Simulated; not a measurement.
# Monolayer ReTeSe (1H type, a generated structure): simulated STM

The task: relax monolayer ReTeSe (1H type, a generated structure) and compute the vacuum tail of its states by energy, as an STM tip samples it.

Method: DFT PBE+D3(BJ), scalar-relativistic, plane waves, PAW.

## 1. The structure to begin with

The structure is trigonal, space group P3m1 (No. 156). Conventional cell: a = 3.620 Å, b = 3.620 Å, c = 20.399 Å, α = 90.00°, β = 90.00°, γ = 120.00°. Around Re (site symmetry 3m) lie 3 Te at 2.69 Å and 3 Se at 2.69 Å. Se (site symmetry 3m) is surrounded by 3 Re at 2.69 Å. Te (site symmetry 3m) has 3 Re at 2.69 Å as nearest neighbours.

Coordinates:

```
CELL_PARAMETERS angstrom
3.62028 0.00000 0.00000
-1.81014 3.13525 0.00000
0.00000 0.00000 20.39880
ATOMIC_POSITIONS crystal
Re 0.00000 0.00000 0.50000
Se 0.33333 0.66667 0.58331
Te 0.33333 0.66667 0.41669
```

Free-standing sheet.

## 2. Relaxing the sheet and its cell in the plane

The input, input.yaml:

```yaml
crystal:
  lattice:
    - [3.62028056, 0.0, 0.0]
    - [-1.81014028, 3.13525493, 0.0]
    - [0.0, 0.0, 20.3987980933]
  atoms:
    - { symbol: Re, position: [0.0, 0.0, 0.5], spin: 1.0 }
    - { symbol: Se, position: [0.33333333, 0.66666667, 0.5833087831] }
    - { symbol: Te, position: [0.33333333, 0.66666667, 0.4166912169] }
basis:
  ecutwfc: 420
  fft_grid_basis: typed
kpoints:
  mp_grid: { grid: [12, 12, 1] }
hamiltonian:
  xc: pbe
  dispersion: d3bj
scf:
  occupations: { method: gaussian, width: 0.05 }
output:
  forces: true
  eigenvalues: true
  populations: true
  stress: true
efield:
  axis: 3
  dipole_correction: true
  ramp_width: 0.04
magnetization:
  spin_polarized: true
relax:
  adjacent_minimum: "off"
  f_tol: 0.02
  max_steps: 60
  cell: { fix: [c, alpha, beta], stress_tol: 0.05 }
```

Run with:

```bash
$ dft run input.yaml --threads 1 --pin off --max-ram 2211MiB --backend cpu --events-out ev --progress --plain --runs-dir out
```

Output, cut to the lines that bear on the results:

```text
Warning: RAYON_NUM_THREADS=1 ignored (pool sized by the plan → 1); use --threads N
[...]
Pseudopotentials: kind: paw
Pseudopotential: Re, paw, valence charge 15, recommended cutoff 420 eV (normal), Re.paw
Pseudopotential: Se, paw, valence charge 16, recommended cutoff 420 eV (normal), Se.paw
Pseudopotential: Te, paw, valence charge 16, recommended cutoff 420 eV (normal), Te.paw
Functional definition: PBE
[...]
Crystal: 3 atoms, lattice volume = 231.537 Å³
Basis set: ecut = 420 eV, 4461 PW (Γ), exchange–correlation on 50×50×288 points (8 copies of the dense FFT grid, shifted against one another)
Bands: 29, of which v1, the nominal top of the filled ones, is band 24 counted from 1 (23 counted from 0)
Symmetry: 6 space group operations
k-points: 19 of 144 (time reversal used)
[...]
Starting moments: Σ|m| = 1 μB on 1 of 3 sites
[...]
SCF iter   1: F=—  HF=-23317.581894 eV  |F-HF|=—  |Δ(HF+E_count)|=         —  Δρ=9.60e-3 (↑9.60e-3 ↓8.52e-3)  dr2=1.12e0  dr2_m=2.09e-2  M=0.776 μB ∫|m|=0.904 μB  β_m=1.00  ethr=2.32e-3  p=-0.000 e·Å  D=-2.86e-6 V/Å  ΔV_dip=0.00 eV  dr2_dipole=7.60e-2  V_vac-E_F(+/−)=4.84/4.84 eV  [...]
spin=Collinear: LDOS preconditioning applied to the charge; magnetization (m = ρ↑ − ρ↓) channel mixes plain (no charge-response kernel on spin).
[...]
Dipole field:    D = -0.030604 V/Å  (p = -0.037435 e·Å, saw-weighted, corrected)
Work function:   Φ+ = 4.0126 eV   Φ− = 3.3883 eV
Levels:          The Fermi level and band energies are counted from a zero that moves with the ramp; work functions are not
[...]
--- Forces (eV/Å), atoms counted from 1 ---
  atom   1  Re     0.00000000     0.00000000    -0.00256382
  atom   2  Se     0.00000000    -0.00000000     0.01661214
  atom   3  Te     0.00000000    -0.00000000    -0.01405016
[...]
--- Stress (GPa, compression-positive) ---
        0.005413      -0.000000       0.000000
        0.000000       0.005413       0.000000
        0.000000       0.000000       0.030170
  P = ⅓ Tr σ = 0.0137 GPa (0.137 kbar)
--- Band table (eV; the first three rows and the last of 38) ---
[...]
--- Relaxed structure (5 steps of the walk, 5 accepted, 1 SCFs on fresh bases) ---
  F+E_penalty+E_count = -23317.86066712 eV   max|allowed force component| = 1.661e-2 eV/Å   (the final SCF, on the basis selected at the relaxed cell)
  cell:  # Å, volume = 221.3429 Å³
    - [3.539690058947948, 5.964895160445049e-18, -3.1999050930948316e-96]
    - [-1.769845029473974, 3.0654615125721603, 2.6494828752866143e-96]
    - [-1.803015453343343e-95, 6.8285219970345564e-96, 20.3987980933]
  atoms:
    - { symbol: Re, position: [-3.61281598797057e-17, -2.4671622953265834e-17, 0.504216702606109] }
    - { symbol: Se, position: [0.3333333333333333, 0.6666666666666665, 0.57675306293232] }
    - { symbol: Te, position: [0.3333333333333333, 0.6666666666666665, 0.41903023446157117] }
--- Löwdin populations: 3 sites ---
  site symbol       q [e]    m [muB]
     0     Re     14.7903    -0.2128
     1     Se     16.0694     0.0049
     2     Te     15.9002    -0.0050
  spilling = 0.005108 (of n_electrons = 47.000000)
```

Wall time 4.4 min (1 thread of Intel Xeon Platinum 8375C at 2.90GHz (Ice Lake), shared host); peak memory 0.66 GiB.

Step by step:

```
step  E - E(step 1) (eV/cell)  largest force component (eV/Å)
   1                   0.0000                          2.1716
   2                  -0.2969                          1.1937
   3                  -0.3409                          0.7000
   4                  -0.3537                          0.1612
   5                  -0.3551                          0.0165
   6                  -0.3542                          0.0166
```

Step 1 is the start. Step 6 repeats the geometry before it on a plane-wave basis chosen anew for that cell, so its energy need not be comparable with the rows above.

|  | before | after | change |
| --- | --- | --- | --- |
| a (Å) | 3.620 | 3.540 | -2.2 % |
| b (Å) | 3.620 | 3.540 | -2.2 % |
| γ (°) | 120.00 | 120.00 | -0.0 % |
| thickness between outer atoms (Å) | 3.399 | 3.217 | -5.3 % |

The cell repeats along c, and a dipole correction in the vacuum removes the field between the copies.

Read from this run: work function 4.01 eV (top face), 3.39 eV (bottom face); dipole along +c -0.037 e·Å per cell.

## 3. The cell for the images

Clean surface before relaxation. Its planes from the bottom up:

```tsv
plane	atoms per cell	height over the lowest (Å)
1	Te	0.00
2	Re	1.74
3	Se	3.22
```

## 4. Relaxing the atoms

The input, input.yaml:

```yaml
crystal:
  lattice:
    - [3.5396900589, 0.0, 0.0]
    - [-1.7698450295, 3.0654615126, 0.0]
    - [0.0, 0.0, 20.2173561327]
  atoms:
    - { symbol: Re, position: [0.0, 0.0, 0.5063818185], spin: -0.18 }
    - { symbol: Se, position: [0.3333333333, 0.6666666667, 0.5795691611] }
    - { symbol: Te, position: [0.3333333333, 0.6666666667, 0.4204308389] }
basis:
  ecutwfc: 420
  fft_grid_basis: typed
kpoints:
  mp_grid: { grid: [9, 9, 1] }
hamiltonian:
  xc: pbe
  dispersion: d3bj
scf:
  occupations: { method: gaussian, width: 0.05 }
output:
  forces: true
  eigenvalues: true
  populations: true
efield:
  axis: 3
  dipole_correction: true
  ramp_width: 0.04
magnetization:
  spin_polarized: true
relax:
  adjacent_minimum: "off"
  f_tol: 0.04
  max_steps: 40
```

Run with:

```bash
$ dft run input.yaml --threads 1 --pin off --max-ram 2211MiB --backend cpu --events-out ev --progress --plain --runs-dir out
```

Output:

```text
Warning: RAYON_NUM_THREADS=1 ignored (pool sized by the plan → 1); use --threads N
Engine: dft, x86_64-unknown-linux-gnu
[... 5 set-up lines as earlier in the session ...]
  parameter kappa = 0.804
  parameter beta = 0.06672455060314922
  exchange = pbe_x(kappa = kappa, mu = beta*pi^2/3)
  correlation = pbe_c(beta = beta)
Crystal: 3 atoms, lattice volume = 219.374 Å³
Basis set: ecut = 420 eV, 4237 PW (Γ), exchange–correlation on 48×48×288 points (8 copies of the dense FFT grid, shifted against one another)
Bands: 29, of which v1, the nominal top of the filled ones, is band 24 counted from 1 (23 counted from 0)
[... 1 set-up line as earlier in the session ...]
k-points: 12 of 81 (time reversal used)
Non-local potential: Re, projectors of the file, l = 0: 3, l = 1: 2, l = 2: 2, l = 3: 1
Non-local potential: Se, projectors of the file, l = 0: 2, l = 1: 2, l = 2: 3, l = 3: 1
Non-local potential: Te, projectors of the file, l = 0: 2, l = 1: 2, l = 2: 2, l = 3: 2
PAW form: soft (Blöchl's): semilocal exchange-correlation on the pseudo side does not see the compensation charge
PAW one-centre angular grid: Re, 590 points (default); XC on 64 Gauss nodes
PAW one-centre angular grid: Se, 590 points (default); XC on 64 Gauss nodes
PAW one-centre angular grid: Te, 590 points (default); XC on 64 Gauss nodes
Initial density: superposition of atomic densities (neutral atoms: chi_scale 0, normalization atom)
Starting moments: Σ|m| = 0.18 μB on 1 of 3 sites
Initial wavefunctions: pseudopotential atomic-orbital guess
Functional: x = pbe(κ = 0.804, μ = 0.2195149727645171), c = pbe(β = 0.06672455060314922)
SCF iter   1: F=—  HF=-23317.859563 eV  |F-HF|=—  |Δ(HF+E_count)|=         —  Δρ=9.38e-3 (↑9.14e-3 ↓9.38e-3)  dr2=1.47e0  dr2_m=7.81e-4  M=-0.133 μB ∫|m|=0.164 μB  β_m=1.00  ethr=3.10e-3  p=-0.000 e·Å  D=-2.65e-6 V/Å  ΔV_dip=0.00 eV  dr2_dipole=1.21e-1  V_vac-E_F(+/−)=4.70/4.70 eV  ⟨swp⟩=9.7  Hψ=3567  notcnv=0
Mixer restart at iter 1: flushing history
efield: sawtooth ramp at fractional position 0.9800 (placed from the atoms, in the widest stretch of the axis that holds none; the zero of the levels goes with the place), width 0.0400; the density the first Hamiltonian is built on has a dipole p = -0.000 e·Å; the dipole correction subtracts the counter field D = -2.65e-6 V/Å, which shifts the + side's vacuum level by +0.00 eV against the − side's; the planar-averaged density in the ramp window peaks in size at 7.5e-6 e/Å³
preconditioner: auto → LDOS  [metal: Δε(μ)=0.025 eV  Ē_g=8.581 eV  σ=0.050 eV  W_gap=0.28  n_scr=30 (ndim 8)  ℏωp=10.9 eV  f_vac=0.656  D(μ)=3.89/eV (n_scr^D=10)]
spin=Collinear: LDOS preconditioning applied to the charge; magnetization (m = ρ↑ − ρ↓) channel mixes plain (no charge-response kernel on spin).
SCF iter   2: F=—  HF=-23317.823114 eV  |F-HF|=—  |Δ(HF+E_count)|=   3.64e-2  Δρ=6.37e-3 (↑6.33e-3 ↓6.37e-3)  dr2=4.38e-1  dr2_m=2.15e-5  M=-0.134 μB ∫|m|=0.161 μB  β_m=0.48  ethr=3.10e-3  p=-0.025 e·Å  D=-2.05e-2 V/Å  ΔV_dip=0.41 eV  dr2_dipole=3.21e-2  V_vac-E_F(+/−)=4.33/3.91 eV  ⟨swp⟩=2.4  Hψ=1003  notcnv=0  defer=30
density mixer auto → msr1: a metal under ldos (density of states about μ 1.18 of a free-electron gas's, 30 screened modes)
SCF iter   3: F=—  HF=-23317.853073 eV  |F-HF|=—  |Δ(HF+E_count)|=   3.00e-2  Δρ=2.12e-3 (↑2.12e-3 ↓2.02e-3)  dr2=3.11e-2  dr2_m=1.66e-4  M=-0.135 μB ∫|m|=0.158 μB  β_m=0.61  ethr=9.31e-4  p=-0.042 e·Å  D=-3.50e-2 V/Å  ΔV_dip=0.71 eV  dr2_dipole=5.53e-5  V_vac-E_F(+/−)=4.00/3.29 eV  ⟨swp⟩=3.1  Hψ=1012  notcnv=0  defer=30
SCF iter   4: F=—  HF=-23317.854974 eV  |F-HF|=—  |Δ(HF+E_count)|=         —  Δρ=8.44e-4 (↑5.12e-4 ↓8.44e-4)  dr2=2.32e-3  dr2_m=2.60e-4  M=-0.108 μB ∫|m|=0.130 μB  β_m=0.61  ethr=6.62e-5  p=-0.039 e·Å  D=-3.18e-2 V/Å  ΔV_dip=0.64 eV  dr2_dipole=4.71e-6  V_vac-E_F(+/−)=4.03/3.39 eV  ⟨swp⟩=2.4  Hψ=1177  notcnv=0  defer=26
SCF iter   5: F=—  HF=-23317.855845 eV  |F-HF|=—  |Δ(HF+E_count)|=   8.71e-4  Δρ=4.50e-4 (↑2.46e-4 ↓4.50e-4)  dr2=3.65e-4  dr2_m=1.27e-4  M=-0.100 μB ∫|m|=0.120 μB  β_m=0.80  ethr=4.93e-6  p=-0.038 e·Å  D=-3.12e-2 V/Å  ΔV_dip=0.63 eV  dr2_dipole=1.32e-5  V_vac-E_F(+/−)=4.02/3.39 eV  ⟨swp⟩=2.0  Hψ=942  notcnv=0  defer=26
SCF iter   6: F=—  HF=-23317.856395 eV  |F-HF|=—  |Δ(HF+E_count)|=   5.51e-4  Δρ=1.07e-4 (↑1.07e-4 ↓9.20e-5)  dr2=1.51e-4  dr2_m=1.31e-5  M=-0.093 μB ∫|m|=0.109 μB  β_m=0.71  ethr=7.77e-7  p=-0.040 e·Å  D=-3.30e-2 V/Å  ΔV_dip=0.67 eV  dr2_dipole=4.01e-5  V_vac-E_F(+/−)=4.05/3.38 eV  ⟨swp⟩=2.2  Hψ=1145  notcnv=0  defer=26
SCF iter   7: F=—  HF=-23317.856371 eV  |F-HF|=—  |Δ(HF+E_count)|=   2.43e-5  Δρ=5.76e-5 (↑5.76e-5 ↓4.75e-5)  dr2=4.05e-6  dr2_m=5.20e-6  M=-0.092 μB ∫|m|=0.107 μB  β_m=0.85  ethr=3.22e-7  p=-0.038 e·Å  D=-3.17e-2 V/Å  ΔV_dip=0.64 eV  dr2_dipole=1.03e-6  V_vac-E_F(+/−)=4.03/3.39 eV  ⟨swp⟩=2.0  Hψ=881  notcnv=0  defer=26
SCF iter   8: F=—  HF=-23317.856374 eV  |F-HF|=—  |Δ(HF+E_count)|=   2.92e-6  Δρ=2.09e-5 (↑2.09e-5 ↓1.53e-5)  dr2=4.39e-7  dr2_m=6.10e-7  M=-0.091 μB ∫|m|=0.105 μB  β_m=0.90  ethr=8.61e-9  p=-0.039 e·Å  D=-3.18e-2 V/Å  ΔV_dip=0.64 eV  dr2_dipole=8.38e-9  V_vac-E_F(+/−)=4.03/3.39 eV  ⟨swp⟩=3.0  Hψ=1307  notcnv=0  defer=26
SCF iter   9: F=—  HF=-23317.856374 eV  |F-HF|=—  |Δ(HF+E_count)|=   2.05e-7  Δρ=4.58e-6 (↑3.00e-6 ↓4.58e-6)  dr2=7.03e-8  dr2_m=2.01e-8  M=-0.090 μB ∫|m|=0.104 μB  β_m=0.78  ethr=9.34e-10  p=-0.039 e·Å  D=-3.19e-2 V/Å  ΔV_dip=0.64 eV  dr2_dipole=5.82e-10  V_vac-E_F(+/−)=4.03/3.39 eV  ⟨swp⟩=2.2  Hψ=1262  notcnv=0  defer=26
SCF iter  10: F=-23317.856374 eV  HF=-23317.856374 eV  |F-HF|=1.66e-8  |Δ(HF+E_count)|=   2.63e-9  Δρ=8.05e-7 (↑8.05e-7 ↓6.27e-7)  dr2=1.86e-9  dr2_m=3.45e-10  M=-0.090 μB ∫|m|=0.104 μB  ethr=1.50e-10  p=-0.039 e·Å  D=-3.18e-2 V/Å  ΔV_dip=0.64 eV  dr2_dipole=9.66e-14  V_vac-E_F(+/−)=4.03/3.39 eV  ⟨swp⟩=8.3  Hψ=2804  notcnv=0
SCF 1 converged in 10 iterations: F = -23317.856374 eV  dr2 = 1.86e-9
relax step   1: F+E_penalty+E_count = -23317.85637403 eV  Δ(F+E_penalty+E_count) = +0.000e0 eV  max|allowed force component| = 4.575e-2 eV/Å  Δτ_max = 0.0000 Å  (10 SCF iters, dr2 threshold 4.00e-5 eV, accepted)
[... 23 lines left out ...]
relax step   2: F+E_penalty+E_count = -23317.85604613 eV  Δ(F+E_penalty+E_count) = +3.279e-4 eV  max|allowed force component| = 1.017e-1 eV/Å  Δτ_max = 0.0072 Å  (11 SCF iters, rejected (line search))
[... 20 lines left out ...]
relax step   3: F+E_penalty+E_count = -23317.85639822 eV  Δ(F+E_penalty+E_count) = -2.419e-5 eV  max|allowed force component| = 3.587e-2 eV/Å  Δτ_max = 0.0025 Å  (11 SCF iters, accepted)
SCF converged after 11 iterations
Stability not checked: this state was not tested for a lower state beside it, because the mixer in use, unlike msr1, does not test its closes by its own steps (another_mixer; see scf.mixing.algorithm and scf.lower_state_search)
Magnetization: -0.0892 μB (23.4554 up, 23.5446 down)
Absolute magnetization: 0.1030 μB (∫|ρ↑−ρ↓|, with the PAW one-centre terms)
Spin contamination: 0.0002 ħ² per cell (⟨S²⟩ above its minimum at these occupations)
Per-site moments (μB) at R_I (Å): [(-0.07459221124828037, 1.0416855786663615), (0.0026512501054151093, 1.0416855786663615), (0.0015165481951976466, 1.1055386743523388)]
Free energy (F): -23317.856398 eV
Harris-Foulkes:  -23317.856398 eV  (|F-HF|=7.57e-10)
Internal energy: -23317.852585 eV  (E = F + TS)
E sigma→0 (E₀):  -23317.854491 eV
Entropy (-TS):   -0.003814 eV (-1.271 meV/atom)
Fermi energy:    1.735192 eV
Dipole field:    D = -0.031423 V/Å  (p = -0.038096 e·Å, saw-weighted, corrected)
Work function:   Φ+ = 4.0282 eV   Φ− = 3.3929 eV
Levels:          The Fermi level and band energies are counted from a zero that moves with the ramp; work functions are not
--- Per-component energies (eV) ---
  E_band       = -1316.535095
  E_kinetic    = 839.882867
  E_local      = -40028.398596  (includes V_loc(G=0)·N_el)
  E_nonlocal   = -853.051016
  E_hartree    = 19768.351812
  E_xc         = -631.161000
  E_vxc        = -504.878505  (∫ρ·V_xc dr)
  E_paw        = -15234.596588  (= ΣΔE_a)
  E_vpaw       = -306.851857  (= ΣTr[D̂ρ^β])
  E_aug_tail   = -0.000896  (compensation charges beyond the density's cutoff)
  E_efield     = 0.000599  (sawtooth field / dipole correction)
  E_vefield    = 0.062092  (∫n·V_field dr)
  E_ewald      = 12822.114065
  E_disp       = -0.993831  (pairwise vdW)
  E_smearing   = -0.003814  (= −TS)
  E_closure    = -0.000000  (closes the sum)
  Σ components = -23317.856398   (vs F -23317.856398, Δ=0.00e0)
--- Forces (eV/Å), atoms counted from 1 ---
  atom   1  Re     0.00000000     0.00000000     0.03287972
  atom   2  Se     0.00000000     0.00000000    -0.03586890
  atom   3  Te    -0.00000000     0.00000000     0.00299606
  max |Σ_I F_I| component: 6.88e-6 eV/Å
--- Band table (eV; the first three rows and the last of 24) ---
  k-point 0 ↑: bands = ["-78.8693", "-47.1384", "-47.1384", "-47.0977", "-47.0977", "-47.0808", "-40.8189", "-40.7786", "-40.7786", "-36.3009", "-36.3009", "-36.2268", "-36.2268", "-36.2094", "-13.5737", "-11.7451", "-5.1219", "-2.4383", "-2.4383", "-1.1820", "-1.1245", "-1.1245", "0.4783", "2.9963", "2.9963", "3.7111", "3.7111", "4.3358", "5.1215"]
[... 3 lines left out ...]
--- Relaxed structure (3 steps of the walk, 2 accepted, 0 SCFs on fresh bases) ---
  F+E_penalty+E_count = -23317.85639822 eV   max|allowed force component| = 3.587e-2 eV/Å
  atoms:
    - { symbol: Re, position: [-3.059598717220271e-20, -3.702273214883526e-17, 0.5062564619585451] }
    - { symbol: Se, position: [0.3333333333333333, 0.6666666666666666, 0.5796321926391871] }
    - { symbol: Te, position: [0.3333333333333333, 0.6666666666666666, 0.42049316390226754] }
--- Löwdin populations: 3 sites ---
  site symbol       q [e]    m [muB]
     0     Re     14.7918    -0.0961
     1     Se     16.0706     0.0046
     2     Te     15.8987     0.0023
  spilling = 0.005083 (of n_electrons = 47.000000)
```

Wall time 65 s (1 thread of Intel Xeon Platinum 8375C at 2.90GHz (Ice Lake), shared host); peak memory 0.59 GiB.

The steps of the relaxation:

```csv
step,energy from step 1 (eV/cell),largest force component (eV/Å)
1,0.0000,0.0457
2,0.0003,0.1017
3,0.0000,0.0359
```

Step 1 is the start. Step 2 was tried and not accepted.

From the log: work function 4.03 eV (top face), 3.39 eV (bottom face); dipole along +c -0.038 e·Å per cell.

(Continued in part 2 of 2.)
